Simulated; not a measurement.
**triplet SiN2H5OF: levels of theory compared**

Wanted: a comparison of 6 runs (UB3LYP/6-31G*, U-revPBE/cc-pVDZ, UHSE06/cc-pVDZ, RPA@PBE/cc-pVDZ, UMP2/cc-pVDZ, UCCSD/cc-pVDZ) of triplet SiN2H5OF. 

Program for the calculation: unnamed code.

122 further runs of the same task are left out: 122 set aside as unsound or not needed. Runs told in other sessions of the task aren't counted.

## 1. The structure to begin with

The species is SiN2H5OF (10 atoms), meant as a triplet with charge 0. As SMILES of the parent species, `N[Si](N)(O)F`. Geometry: relaxed at PBE0-D4/def2-TZVP. This is one conformer, not always the lowest. That shape belongs to the parent species and isn't relaxed for this state.

Bond lengths: N1–Si2 1.685 Å, Si2–N3 1.695 Å, Si2–O4 1.637 Å, Si2–F5 1.605 Å, N1–H6 1.004 Å, N1–H7 1.005 Å, N3–H8 1.005 Å, N3–H9 1.005 Å, O4–H10 0.958 Å. Some angles: N1–Si2–N3 109.0°, N1–Si2–O4 103.8°, N1–Si2–F5 116.8°, N3–Si2–O4 119.6°, N3–Si2–F5 102.6°, O4–Si2–F5 105.7°, Si2–N1–H6 122.0°, Si2–N1–H7 121.9°, Si2–N3–H8 121.3°, Si2–N3–H9 121.7°.

## 2. A single-point energy at UB3LYP/6-31G(d) (Cartesian functions) (run 1)

File job.yaml:

```yaml
crystal:
  periodic: [false, false, false]
  atoms:
    - symbol: N
      position_ang: [-0.415800, 1.495400, -0.024800]
    - symbol: Si
      position_ang: [0.063400, -0.096400, -0.298300]
    - symbol: "N"
      position_ang: [-0.488700, -1.065100, 0.977800]
    - symbol: O
      position_ang: [1.671000, 0.022600, -0.585100]
    - symbol: F
      position_ang: [-0.553900, -0.827100, -1.586600]
    - symbol: H
      position_ang: [-1.328300, 1.723100, 0.327300]
    - symbol: H
      position_ang: [0.046600, 2.272000, -0.464100]
    - symbol: H
      position_ang: [-0.741200, -2.027100, 0.831100]
    - symbol: H
      position_ang: [-0.238900, -0.873700, 1.932500]
    - symbol: H
      position_ang: [2.068800, -0.674900, -1.106900]
basis:
  gaussian:
    orbitals: "6-31G*"
magnetization:
  spin_polarized: true
  initial_magnetization: 2
output: {orbitals: {seedname: orbitals}}
total_charge: 0
hamiltonian:
  xc: {name: B3LYP}
accuracy: high
```

The run is started by

```
$ dft run job.yaml --threads 1 --pin off --max-ram 3480MiB --events-out events.jsonl --progress --plain --runs-dir runs
```

Log:

```text
Warning: RAYON_NUM_THREADS=1 ignored (pool sized by the plan → 1); use --threads N
Functional definition: B3LYP
  name "B3LYP"
  parameter a0 = 0.2
  parameter ax = 0.72
  parameter ac = 0.81
  exchange = (1 - a0 - ax)*slater_x + ax*b88_x + a0*exact_x
  correlation = (1 - ac)*vwn_rpa_c + ac*lyp_c
1990 factors; integrals over basis functions are off by at most 3.5e-9 eV
mean field evaluation 1: about -15688.1437 eV, gradient 5.7e1 eV
mean field evaluation 2: about -15665.0341 eV, gradient 8.9e1 eV
mean field evaluation 4: about -15698.0788 eV, gradient 2.0e1 eV
mean field evaluation 8: about -15700.2019 eV, gradient 1.5e0 eV
mean field evaluation 16: about -15700.4471 eV, gradient 6.1e-2 eV
mean field evaluation 32: about -15698.8653 eV, gradient 1.6e1 eV
mean field -15700.44757746 eV, -576.9808063259 hartree, gradient 7.2e-8 eV, S^2 2.003823; 5 other end points of the search recorded, 0 dependent functions left out
reference -15700.44761646 eV, -576.9808077594 hartree; 26, 24 occupied and 63, 65 virtual orbitals, 1990 factors
Total energy: -15700.44761646 eV, -576.9808077594 hartree
```

Run time: 38 s. Hardware: 1 thread of Arm Neoverse V2, shared host; peak memory 0.48 GiB.

## 3. The energy at U-revPBE/cc-pVDZ (run 2)

File in.yaml:

```yaml
basis:
  gaussian:
    orbitals: cc-pVDZ
crystal:
  periodic: [false, false, false]
  atoms:
    - {symbol: N, position_ang: [-0.415800, 1.495400, -0.024800]}
    - {symbol: Si, position_ang: [0.063400, -0.096400, -0.298300]}
    - {symbol: N, position_ang: [-0.488700, -1.065100, 0.977800]}
    - {symbol: O, position_ang: [1.671000, 0.022600, -0.585100]}
    - {symbol: F, position_ang: [-0.553900, -0.827100, -1.586600]}
    - {symbol: H, position_ang: [-1.328300, 1.723100, 0.327300]}
    - {symbol: H, position_ang: [0.046600, 2.272000, -0.464100]}
    - {symbol: H, position_ang: [-0.741200, -2.027100, 0.831100]}
    - {symbol: H, position_ang: [-0.238900, -0.873700, 1.932500]}
    - {symbol: H, position_ang: [2.068800, -0.674900, -1.106900]}
magnetization:
  spin_polarized: true
  initial_magnetization: 2
hamiltonian:
  xc: {name: revPBE}
accuracy: high
output: {orbitals: {seedname: orbitals}}
```

The run is started by

```
$ dft run in.yaml --threads 1 --pin off --max-ram 3480MiB --events-out events.jsonl --progress --plain --runs-dir runs
```

Log:

```text
Warning: RAYON_NUM_THREADS=1 ignored (pool sized by the plan → 1); use --threads N
Functional definition: revPBE
  name "revPBE"
  parameter kappa = 1.245
  parameter beta = 0.06672455060314922
  exchange = pbe_x(kappa = kappa, mu = beta*pi^2/3)
  correlation = pbe_c(beta = beta)
2290 factors; integrals over basis functions are off by at most 3.9e-9 eV
mean field evaluation 1: about -15683.2660 eV, gradient 5.9e1 eV
mean field evaluation 2: about -15652.4541 eV, gradient 1.0e2 eV
mean field evaluation 4: about -15692.1093 eV, gradient 2.6e1 eV
mean field evaluation 8: about -15696.1797 eV, gradient 7.9e0 eV
mean field evaluation 16: about -15696.6038 eV, gradient 1.0e-1 eV
mean field evaluation 32: about -15694.2975 eV, gradient 4.9e0 eV
mean field evaluation 64: about -15696.5310 eV, gradient 4.3e-1 eV
mean field -15696.60496688 eV, -576.8395929917 hartree, gradient 9.2e-8 eV, S^2 2.002185; 8 other end points of the search recorded, 0 dependent functions left out
reference -15696.60497172 eV, -576.8395931696 hartree; 26, 24 occupied and 73, 75 virtual orbitals, 2290 factors
Total energy: -15696.60497172 eV, -576.8395931696 hartree
```

Wall time 36 s (1 thread of Arm Neoverse V2, shared host); peak memory 0.37 GiB.

Runs 3 to 5 aren't shown in full; the table further down has their settings and results.

## 4. The energy at UCCSD/cc-pVDZ (run 6)

File run.yaml:

```yaml
crystal:
  periodic: [false, false, false]
  atoms:
    - symbol: "N"
      position_ang: [-0.415800, 1.495400, -0.024800]
    - symbol: Si
      position_ang: [0.063400, -0.096400, -0.298300]
    - symbol: "N"
      position_ang: [-0.488700, -1.065100, 0.977800]
    - symbol: O
      position_ang: [1.671000, 0.022600, -0.585100]
    - symbol: F
      position_ang: [-0.553900, -0.827100, -1.586600]
    - symbol: H
      position_ang: [-1.328300, 1.723100, 0.327300]
    - symbol: H
      position_ang: [0.046600, 2.272000, -0.464100]
    - symbol: H
      position_ang: [-0.741200, -2.027100, 0.831100]
    - symbol: H
      position_ang: [-0.238900, -0.873700, 1.932500]
    - symbol: H
      position_ang: [2.068800, -0.674900, -1.106900]
basis:
  gaussian:
    orbitals: cc-pVDZ
magnetization:
  spin_polarized: true
  initial_magnetization: 2
scf:
  omitted_lower_state_checks: [cluster_reference, increment]
accuracy: high
correlation:
  method: ccsd
  frozen_orbitals: {F: 1, H: 0, "N": 1, O: 1, Si: 5}
```

The run is started by

```
$ dft run run.yaml --threads 1 --pin off --max-ram 3480MiB --events-out events.jsonl --progress --plain --runs-dir runs
```

Log:

```text
Warning: RAYON_NUM_THREADS=1 ignored (pool sized by the plan → 1); use --threads N
[... 14 lines left out ...]
9 core orbitals not correlated: weight in the atoms' cores, before any rotation towards them, 1.000 or more for the frozen orbitals, at most 0.000 for the correlated occupied ones
[... 32 lines left out ...]
Total energy: -15668.53458856 eV, -575.8080256153 hartree
Checks for a lower state left out: cluster_reference, increment
```

It took 2.8 min on 1 thread of Arm Neoverse V2, shared host; peak memory 1.5 GiB.

## 5. The series

| run | level | Cartesian functions | frozen core orbitals | energy (Eh) | ⟨S²⟩ | wall time |
| --- | --- | --- | --- | --- | --- | --- |
| 1 | UB3LYP/6-31G* (Cartesian functions) | yes | – | -576.980808 | 2.004 | 38 s |
| 2 | U-revPBE/cc-pVDZ | no | – | -576.839593 | 2.002 | 36 s |
| 3 | UHSE06/cc-pVDZ | no | – | -576.551865 | 2.003 | 31 s |
| 4 | RPA@PBE/cc-pVDZ | no | 9 | -576.167877 | 2.002 | 59 s |
| 5 | UMP2/cc-pVDZ | no | 9 | -575.771464 | 2.007 | 14 s |
| 6 | UCCSD/cc-pVDZ | no | 9 | -575.808026 | 2.007 | 2.8 min |

## 6. Outcome

| quantity | value |
| --- | --- |
| run 6: total energy | -575.80803 Eh |
| run 6: correlation energy (9 core orbitals frozen) | -817.0 mEh |
| run 6: ⟨S²⟩ of the reference determinant | 2.007 |
| run 6: T1 diagnostic | 0.018 |

**Reading.** Totals of different functionals can't be ranked against each other. All runs together took 5.7 min, the longest 2.8 min.
